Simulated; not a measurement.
# TiAsS4: from a guess to a relaxed structure, part 3 of 3

The task: take a trial cell of TiAsS4 to zero force and stress.

DFT PBE, scalar-relativistic, plane waves, PAW. The steps go on from the part before.

**4. Full relaxation**

The end of the coarse run is made exact in the group found at a tolerance of 0.06 Å and reduced to its primitive cell.

File input.yaml:

```yaml
crystal:
  lattice:
    - [0.0, 3.7093237068, 3.7093237068]
    - [3.7093237068, 0.0, 3.7093237068]
    - [3.7093237068, 3.7093237068, 0.0]
  atoms:
    - { symbol: Ti, position: [0.25, 0.25, 0.25], spin: 0.73 }
    - { symbol: As, position: [0.0, 0.0, 0.0] }
    - { symbol: S, position: [0.623930264, 0.623930264, 0.623930264] }
    - { symbol: S, position: [0.1282092079, 0.623930264, 0.623930264] }
    - { symbol: S, position: [0.623930264, 0.623930264, 0.1282092079] }
    - { symbol: S, position: [0.623930264, 0.1282092079, 0.623930264] }
basis:
  ecutwfc: 420
kpoints:
  mp_grid: { grid: [10, 10, 10] }
hamiltonian:
  xc: pbe
scf:
  occupations: { method: gaussian, width: 0.1 }
output:
  forces: true
  stress: true
  eigenvalues: true
  populations: true
magnetization:
  spin_polarized: true
relax:
  adjacent_minimum: "off"
  f_tol: 0.01
  max_steps: 80
  cell: { stress_tol: 0.05 }
```

The run is started by

```console
dft run input.yaml --threads 1 --pin off --max-ram 2560MiB --backend cpu --events-out ev --progress --plain --runs-dir out
```

The log of the run:

```text
Warning: RAYON_NUM_THREADS=1 ignored (pool sized by the plan → 1); use --threads N
Engine: dft, aarch64-unknown-linux-gnu
Pseudopotentials: kind: paw
Pseudopotential: Ti, paw, valence charge 12, recommended cutoff 420 eV (normal), Ti.paw
Pseudopotential: As, paw, valence charge 15, recommended cutoff 420 eV (normal), As.paw
Pseudopotential: S, paw, valence charge 6, recommended cutoff 420 eV (normal), S.paw
Functional definition: PBE
  parameter kappa = 0.804
  parameter beta = 0.06672455060314922
  exchange = pbe_x(kappa = kappa, mu = beta*pi^2/3)
  correlation = pbe_c(beta = beta)
Crystal: 6 atoms, lattice volume = 102.074 Å³
Basis set: ecut = 420 eV, 1989 PW (Γ), exchange–correlation on 72×72×72 points (8 copies of the dense FFT grid, shifted against one another)
Bands: 32, of which v1, the nominal top of the filled ones, is band 26 counted from 1 (25 counted from 0)
Symmetry: 24 space group operations
Space group: F-43m (ITA 216), of the structure as read, at distance tolerance 4.7e-5 Å
Magnetic group: BNS 216.74 (UNI 1576), of the structure as read, at distance tolerance 4.7e-5 Å
k-points: 47 of 1000 (time reversal used)
Non-local potential: Ti, projectors of the file, l = 0: 3, l = 1: 2, l = 2: 3, l = 3: 1
Non-local potential: As, projectors of the file, l = 0: 2, l = 1: 2, l = 2: 3, l = 3: 1
Non-local potential: S, projectors of the file, l = 0: 2, l = 1: 2, l = 2: 2
PAW form: soft (Blöchl's): semilocal exchange-correlation on the pseudo side does not see the compensation charge
PAW one-centre angular grid: Ti, 590 points (default); XC on 64 Gauss nodes
PAW one-centre angular grid: As, 590 points (default); XC on 64 Gauss nodes
PAW one-centre angular grid: S, 110 points (default); XC on 64 Gauss nodes
Initial density: superposition of atomic densities (chi_scale 0.1, normalization cell, long waves kept (reshape's long-wave potential 0.00 eV rms))
Starting moments: Σ|m| = 0.73 μB on 1 of 6 sites
Initial wavefunctions: pseudopotential atomic-orbital guess
Functional: x = pbe(κ = 0.804, μ = 0.2195149727645171), c = pbe(β = 0.06672455060314922)
SCF iter   1: F=—  HF=-10959.684455 eV  |F-HF|=—  |Δ(HF+E_count)|=         —  Δρ=2.66e-2 (↑2.66e-2 ↓2.26e-2)  dr2=5.18e0  dr2_m=7.06e-3  M=0.864 μB ∫|m|=0.879 μB  β_m=0.30  ethr=3.10e-3  ⟨swp⟩=5.3  Hψ=12503  notcnv=0
Mixer restart at iter 1: flushing history
preconditioner: auto → Kerker (q_TF=auto, 2.430 Å⁻¹)  [metal: Δε(μ)=0.018 eV  Ē_g=7.163 eV  σ=0.100 eV  W_gap=0.10  n_scr=26 (ndim 8)  ℏωp=21.1 eV  f_vac=0.000  D(μ)=8.13/eV (n_scr^D=112)]
spin=Collinear: Kerker preconditioning applied to the charge; magnetization (m = ρ↑ − ρ↓) channel mixes plain (no charge-response kernel on spin).
SCF iter   2: F=—  HF=-10959.822969 eV  |F-HF|=—  |Δ(HF+E_count)|=   1.39e-1  Δρ=1.49e-2 (↑1.49e-2 ↓1.37e-2)  dr2=1.99e0  dr2_m=1.39e-3  M=0.878 μB ∫|m|=0.889 μB  β_m=0.48  ethr=3.10e-3  ⟨swp⟩=2.0  Hψ=4530  notcnv=0  defer=63
SCF iter   3: F=—  HF=-10959.541343 eV  |F-HF|=—  |Δ(HF+E_count)|=   2.82e-1  Δρ=5.43e-3 (↑5.43e-3 ↓4.82e-3)  dr2=1.21e-1  dr2_m=6.02e-4  M=0.930 μB ∫|m|=0.937 μB  β_m=0.68  ethr=3.10e-3  ⟨swp⟩=2.9  Hψ=4984  notcnv=0  defer=74
SCF iter   4: F=—  HF=-10959.556743 eV  |F-HF|=—  |Δ(HF+E_count)|=         —  Δρ=3.05e-3 (↑3.05e-3 ↓1.11e-3)  dr2=2.14e-2  dr2_m=1.33e-3  M=0.894 μB ∫|m|=0.899 μB  β_m=0.68  ethr=2.37e-4  ⟨swp⟩=2.0  Hψ=6478  notcnv=0  defer=76
Mixer restart at iter 4: flushing history
SCF iter   5: F=—  HF=-10959.563498 eV  |F-HF|=—  |Δ(HF+E_count)|=   6.75e-3  Δρ=1.06e-3 (↑1.06e-3 ↓9.28e-4)  dr2=2.41e-3  dr2_m=3.42e-4  M=0.877 μB ∫|m|=0.882 μB  β_m=0.74  ethr=4.20e-5  ⟨swp⟩=2.0  Hψ=5842  notcnv=0  defer=76
SCF iter   6: F=—  HF=-10959.562916 eV  |F-HF|=—  |Δ(HF+E_count)|=   5.82e-4  Δρ=6.91e-4 (↑6.91e-4 ↓4.52e-4)  dr2=6.43e-4  dr2_m=1.98e-4  M=0.863 μB ∫|m|=0.868 μB  β_m=0.84  ethr=4.72e-6  ⟨swp⟩=2.0  Hψ=5329  notcnv=0  defer=76
SCF iter   7: F=—  HF=-10959.562814 eV  |F-HF|=—  |Δ(HF+E_count)|=   1.02e-4  Δρ=2.11e-4 (↑1.17e-4 ↓2.11e-4)  dr2=1.65e-4  dr2_m=8.78e-6  M=0.856 μB ∫|m|=0.860 μB  β_m=0.88  ethr=1.26e-6  ⟨swp⟩=2.0  Hψ=5347  notcnv=0  defer=76
SCF iter   8: F=—  HF=-10959.562803 eV  |F-HF|=—  |Δ(HF+E_count)|=   1.12e-5  Δρ=1.00e-4 (↑7.28e-5 ↓1.00e-4)  dr2=1.14e-5  dr2_m=5.89e-6  M=0.851 μB ∫|m|=0.855 μB  β_m=0.94  ethr=3.24e-7  ⟨swp⟩=2.0  Hψ=5324  notcnv=0  defer=76
SCF iter   9: F=—  HF=-10959.562798 eV  |F-HF|=—  |Δ(HF+E_count)|=   4.61e-6  Δρ=1.60e-4 (↑1.60e-4 ↓2.59e-5)  dr2=3.85e-5  dr2_m=6.66e-6  M=0.847 μB ∫|m|=0.850 μB  β_m=0.94  ethr=2.24e-8  ⟨swp⟩=2.0  Hψ=5468  notcnv=0  defer=76
SCF iter  10: F=—  HF=-10959.562805 eV  |F-HF|=—  |Δ(HF+E_count)|=   6.92e-6  Δρ=6.97e-5 (↑6.97e-5 ↓2.42e-5)  dr2=5.35e-6  dr2_m=1.88e-6  M=0.845 μB ∫|m|=0.849 μB  β_m=0.97  ethr=2.24e-8  ⟨swp⟩=2.0  Hψ=5457  notcnv=0  defer=76
SCF iter  11: F=—  HF=-10959.562805 eV  |F-HF|=—  |Δ(HF+E_count)|=   6.33e-8  Δρ=1.63e-5 (↑1.02e-5 ↓1.63e-5)  dr2=1.09e-6  dr2_m=2.30e-8  M=0.844 μB ∫|m|=0.847 μB  β_m=0.97  ethr=1.05e-8  ⟨swp⟩=2.0  Hψ=5371  notcnv=0  defer=75
SCF iter  12: F=—  HF=-10959.562805 eV  |F-HF|=—  |Δ(HF+E_count)|=   1.57e-7  Δρ=4.03e-6 (↑3.86e-6 ↓4.03e-6)  dr2=6.63e-9  dr2_m=1.27e-8  M=0.843 μB ∫|m|=0.846 μB  β_m=0.98  ethr=2.14e-9  ⟨swp⟩=2.4  Hψ=4570  notcnv=0  defer=75
SCF iter  13: F=—  HF=-10959.562805 eV  |F-HF|=—  |Δ(HF+E_count)|=   7.61e-9  Δρ=9.51e-7 (↑9.51e-7 ↓6.70e-7)  dr2=5.77e-10  dr2_m=4.57e-10  M=0.843 μB ∫|m|=0.846 μB  β_m=0.99  ethr=1.30e-11  ⟨swp⟩=2.1  Hψ=5490  notcnv=0  defer=75
SCF iter  14: F=-10959.562805 eV  HF=-10959.562805 eV  |F-HF|=8.37e-11  |Δ(HF+E_count)|=  4.60e-10  Δρ=2.33e-7 (↑2.33e-7 ↓1.04e-7)  dr2=1.16e-10  dr2_m=1.07e-11  M=0.843 μB ∫|m|=0.846 μB  ethr=1.13e-12  ⟨swp⟩=4.2  Hψ=10968  notcnv=0
SCF 1 converged in 14 iterations: F = -10959.562805 eV  dr2 = 1.16e-10
relax step   1: F+E_penalty+E_count = -10959.56280524 eV  Δ(F+E_penalty+E_count) = +0.000e0 eV  max|allowed force component| = 5.130e-2 eV/Å  Δτ_max = 0.0000 Å  P = -1.545 GPa  Ω = 102.074 Å³  (14 SCF iters, dr2 threshold 1.00e-7 eV, accepted)
[... 19 lines left out ...]
relax step   2: F+E_penalty+E_count = -10959.57415356 eV  Δ(F+E_penalty+E_count) = -1.135e-2 eV  max|allowed force component| = 3.427e-2 eV/Å  Δτ_max = 0.0023 Å  P = -0.203 GPa  Ω = 100.171 Å³  energy of the carried Pulay correction = +1.587e-4 eV  (10 SCF iters, dr2 threshold 6.00e-7 eV, accepted)
[... 15 lines left out ...]
relax step   3: F+E_penalty+E_count = -10959.57484950 eV  Δ(F+E_penalty+E_count) = -6.959e-4 eV  max|allowed force component| = 1.093e-2 eV/Å  Δτ_max = 0.0032 Å  P = +0.025 GPa  Ω = 99.871 Å³  energy of the carried Pulay correction = +1.840e-4 eV  (10 SCF iters, dr2 threshold 1.03e-7 eV, accepted)
[... 15 lines left out ...]
relax step   4: F+E_penalty+E_count = -10959.57490722 eV  Δ(F+E_penalty+E_count) = -5.772e-5 eV  max|allowed force component| = 3.430e-4 eV/Å  Δτ_max = 0.0015 Å  P = +0.005 GPa  Ω = 99.901 Å³  energy of the carried Pulay correction = +1.815e-4 eV  (10 SCF iters, dr2 threshold 7.46e-9 eV, accepted)
[... 15 lines left out ...]
relax step   5: F+E_penalty+E_count = -10959.57473819 eV  Δ(F+E_penalty+E_count) = +1.690e-4 eV  max|allowed force component| = 3.377e-4 eV/Å  Δτ_max = 0.0000 Å  P = +0.005 GPa  Ω = 99.901 Å³  stress off target by 4.83e-3 GPa  SCF on the basis re-selected at this cell (its energy is not comparable with the rows above)  (10 SCF iters)
basis re-selected at this cell: Δ(F+E_penalty+E_count) = +1.690e-4 eV, ΔP = -0.001 GPa vs the last step (what re-selecting the basis moved, of the pressure what is left beyond the Pulay correction that the steps carried, after the strain that the cell walked since its last selection, with what the two solves' SCF thresholds leave and, on support functions, any second-order correction that the steps lacked; it is no measure of the basis error at this ecutwfc). This SCF's stress stands 4.83e-3 GPa from its target on what of the cell is left free (relax.cell.stress_tol is 5.00e-2 GPa) and its largest allowed force component is 3.38e-4 eV/Å (relax.f_tol is 1.00e-2 eV/Å): within both
SCF converged after 10 iterations
Magnetization: 0.6744 μB (25.8372 up, 25.1628 down)
Absolute magnetization: 0.6759 μB (∫|ρ↑−ρ↓|, with the PAW one-centre terms)
Spin contamination: 0.0374 ħ² per cell (⟨S²⟩ above its minimum at these occupations)
Per-site moments (μB) at R_I (Å): [(0.47422950719700974, 1.2581683988060763), (0.016433017868031072, 1.2611283481196596), (0.021212465595751795, 1.0603243152182287), (0.021212465595751708, 1.0603243152182287), (0.02121246559575173, 1.0603243152182287), (0.021212465595751795, 1.0603243152182287)]
Free energy (F): -10959.574738 eV
Harris-Foulkes:  -10959.574738 eV  (|F-HF|=1.09e-11)
Internal energy: -10959.534822 eV  (E = F + TS)
E sigma→0 (E₀):  -10959.554780 eV
Entropy (-TS):   -0.039916 eV (-6.653 meV/atom)
Fermi energy:    11.084857 eV
--- Per-component energies (eV) ---
  E_band       = -327.655723
  E_kinetic    = 793.101886
  E_local      = -2889.187440  (includes V_loc(G=0)·N_el)
  E_nonlocal   = -542.891340
  E_hartree    = 1407.613015
  E_xc         = -562.109386
  E_vxc        = -547.266018  (∫ρ·V_xc dr)
  E_paw        = -5282.260885  (= ΣΔE_a)
  E_vpaw       = 43.361110  (= ΣTr[D̂ρ^β])
  E_aug_tail   = 0.000145  (compensation charges beyond the density's cutoff)
  E_ewald      = -3883.800818
  E_smearing   = -0.039916  (= −TS)
  E_closure    = -0.000000  (closes the sum)
  Σ components = -10959.574738   (vs F -10959.574738, Δ=0.00e0)
--- Forces (eV/Å), atoms counted from 1 ---
  atom   1  Ti    -0.00000000     0.00000000    -0.00000000
  atom   2  As    -0.00000000    -0.00000000    -0.00000000
  atom   3  S     -0.00033767    -0.00033767    -0.00033767
  atom   4  S     -0.00033767     0.00033767     0.00033767
  atom   5  S      0.00033767     0.00033767    -0.00033767
  atom   6  S      0.00033767    -0.00033767     0.00033767
  max |Σ_I F_I| component: 4.20e-17 eV/Å
--- Stress (GPa, compression-positive) ---
        0.004829       0.000000       0.000000
        0.000000       0.004829       0.000000
        0.000000       0.000000       0.004829
  P = ⅓ Tr σ = 0.0048 GPa (0.048 kbar)
--- Band table (eV; the first three rows and the last of 94) ---
  k-point 0 ↑: bands = ["-47.1377", "-24.8158", "-24.8158", "-24.8158", "-24.8150", "-24.8150", "-23.3666", "-23.3666", "-23.3666", "-6.1367", "-1.0766", "-1.0766", "-1.0766", "0.9379", "2.2145", "4.1939", "4.1939", "4.1939", "5.9201", "5.9201", "9.4725", "9.4725", "9.4725", "11.8366", "11.8366", "11.8366", "12.0449", "12.0449", "12.1598", "12.1598", "12.1598", "12.6441"]
[... 3 lines left out ...]
--- Relaxed structure (4 steps of the walk, 4 accepted, 1 SCFs on fresh bases) ---
  F+E_penalty+E_count = -10959.57473819 eV   max|allowed force component| = 3.377e-4 eV/Å   (the final SCF, on the basis selected at the relaxed cell)
  cell:  # Å, volume = 99.9006 Å³
    - [-2.399920227493823e-32, 3.682811014119029, 3.682811014119029]
    - [3.682811014119029, -1.0904096150396564e-32, 3.682811014119029]
    - [3.682811014119029, 3.682811014119029, -1.7986663276121433e-32]
  atoms:
    - { symbol: Ti, position: [0.25, 0.25, 0.25] }
    - { symbol: As, position: [-4.562599537690036e-18, -4.635672303656643e-18, -4.669772927774392e-18] }
    - { symbol: S, position: [0.623384426086549, 0.623384426086549, 0.623384426086549] }
    - { symbol: S, position: [0.12984672174035283, 0.623384426086549, 0.623384426086549] }
    - { symbol: S, position: [0.623384426086549, 0.623384426086549, 0.12984672174035283] }
    - { symbol: S, position: [0.623384426086549, 0.12984672174035283, 0.623384426086549] }
--- Löwdin populations: 6 sites ---
  site symbol       q [e]    m [muB]
     0     Ti     11.2387     0.5462
     1     As     15.1359     0.0175
     2      S      6.0160     0.0244
     3      S      6.0160     0.0244
     4      S      6.0160     0.0244
     5      S      6.0160     0.0244
  spilling = 0.011006 (of n_electrons = 51.000000)
```

Run time: 3.8 min. Hardware: 1 thread of Arm Neoverse V2, shared host; peak memory 0.53 GiB.

Step by step:

| step | E - E(step 1) (eV/cell) | largest force component (eV/Å) | pressure (GPa) | volume (Å³) |
| --- | --- | --- | --- | --- |
| 1 | 0.0000 | 0.0513 | -1.54 | 102.07 |
| 2 | -0.0113 | 0.0343 | -0.20 | 100.17 |
| 3 | -0.0120 | 0.0109 | 0.02 | 99.87 |
| 4 | -0.0121 | 0.0003 | 0.01 | 99.90 |
| 5 | -0.0119 | 0.0003 | 0.00 | 99.90 |

Step 1 is the start. Step 5 repeats the geometry before it on a plane-wave basis chosen anew for that cell, so its energy need not be comparable with the rows above.

Lengths and angles in the start's conventional setting:

|  | before | after | change |
| --- | --- | --- | --- |
| a (Å) | 7.419 | 7.366 | -0.7 % |
| b (Å) | 7.419 | 7.366 | -0.7 % |
| c (Å) | 7.419 | 7.366 | -0.7 % |
| volume (Å³/atom) | 17.01 | 16.65 | -2.1 % |
| shortest distance (Å) | 2.600 | 2.570 | -1.2 % |
| space group (0.01 Å) | F-43m | F-43m | same |

Forces and stress were held to the start's 24 operations: a distortion of lower symmetry was not tested.

By site:

```csv
atom,moment in the atom's sphere (μB),Löwdin electrons
Ti1,0.47,11.24
As2,0.02,15.14
S3,0.02,6.02
S4,0.02,6.02
S5,0.02,6.02
S6,0.02,6.02
```

The Löwdin counts miss 0.56 of the 51 electrons, which the atomic orbitals do not span, so they are no charges.

**5. Changing settings: eigensolver.kind davidson**

File input.yaml:

```yaml
crystal:
  lattice:
    - [0.0, 3.6828110141, 3.6828110141]
    - [3.6828110141, 0.0, 3.6828110141]
    - [3.6828110141, 3.6828110141, 0.0]
  atoms:
    - { symbol: Ti, position: [0.25, 0.25, 0.25], spin: 0.73 }
    - { symbol: As, position: [0.0, 0.0, 0.0] }
    - { symbol: S, position: [0.6233844261, 0.6233844261, 0.6233844261] }
    - { symbol: S, position: [0.1298467217, 0.6233844261, 0.6233844261] }
    - { symbol: S, position: [0.6233844261, 0.6233844261, 0.1298467217] }
    - { symbol: S, position: [0.6233844261, 0.1298467217, 0.6233844261] }
basis:
  ecutwfc: 420
kpoints:
  mp_grid: { grid: [10, 10, 10] }
hamiltonian:
  xc: pbe
scf:
  occupations: { method: gaussian, width: 0.1 }
  eigensolver: { kind: davidson }
output:
  forces: true
  eigenvalues: true
  stress: true
magnetization:
  spin_polarized: true
```

The run is started by

```console
dft run input.yaml --threads 1 --pin off --max-ram 2560MiB --backend cpu --events-out ev --progress --plain --runs-dir out
```

The log of the run, cut to the lines that bear on the results:

```text
Warning: RAYON_NUM_THREADS=1 ignored (pool sized by the plan → 1); use --threads N
[...]
Pseudopotentials: kind: paw
Pseudopotential: Ti, paw, valence charge 12, recommended cutoff 420 eV (normal), Ti.paw
Pseudopotential: As, paw, valence charge 15, recommended cutoff 420 eV (normal), As.paw
Pseudopotential: S, paw, valence charge 6, recommended cutoff 420 eV (normal), S.paw
Functional definition: PBE
[...]
Crystal: 6 atoms, lattice volume = 99.901 Å³
[...]
  atom   3  S     -0.00033725    -0.00033725    -0.00033725
  atom   4  S     -0.00033725     0.00033725     0.00033725
  atom   5  S      0.00033725     0.00033725    -0.00033725
  atom   6  S      0.00033725    -0.00033725     0.00033725
[...]
--- Stress (GPa, compression-positive) ---
        0.004825      -0.000000       0.000000
       -0.000000       0.004825      -0.000000
        0.000000      -0.000000       0.004825
  P = ⅓ Tr σ = 0.0048 GPa (0.048 kbar)
--- Band table (eV; the first three rows and the last of 94) ---
[...]
```

Run time: 74 s. Hardware: 1 thread of Arm Neoverse V2, shared host; peak memory 0.45 GiB.

```csv
run,ending,energy change,pressure (GPa),gap (eV),abs. moment (μB),force (eV/Å),cycles,time
step 4,converged,0,0.0,0.00,0.68,0.00,-,3.8 min
variant,converged,0.0 meV/atom,0.0,0.00,0.68,0.00,14,74 s
```

Same state: the changed solver leaves the energy within 0.5 meV/atom.

**6. Summary of results**

The summary covers parts 1 to 3. Changes of volume or cell count from the first structure of part 1.

| quantity | value |
| --- | --- |
| symmetry at the end (tolerance 0.05 Å) | space group F-43m (No. 216) |
| conventional cell | a = 7.366 Å, b = 7.366 Å, c = 7.366 Å, α = 90.00°, β = 90.00°, γ = 90.00° |
| volume | 16.65 Å³/atom |
| energy over the elements | +0.75 eV/atom |
| gap on the mesh | none (metal) |
| total moment | 0.67 μB/cell |

In words: The space group F-43m (No. 216) is kept, and the volume per atom shrinks by 31.0 % from the first guess. The formation energy is positive, so the separate elements lie lower. No finished test with a distortion of lower symmetry is shown, so the end may be a saddle point. Other magnetic orders were not searched.
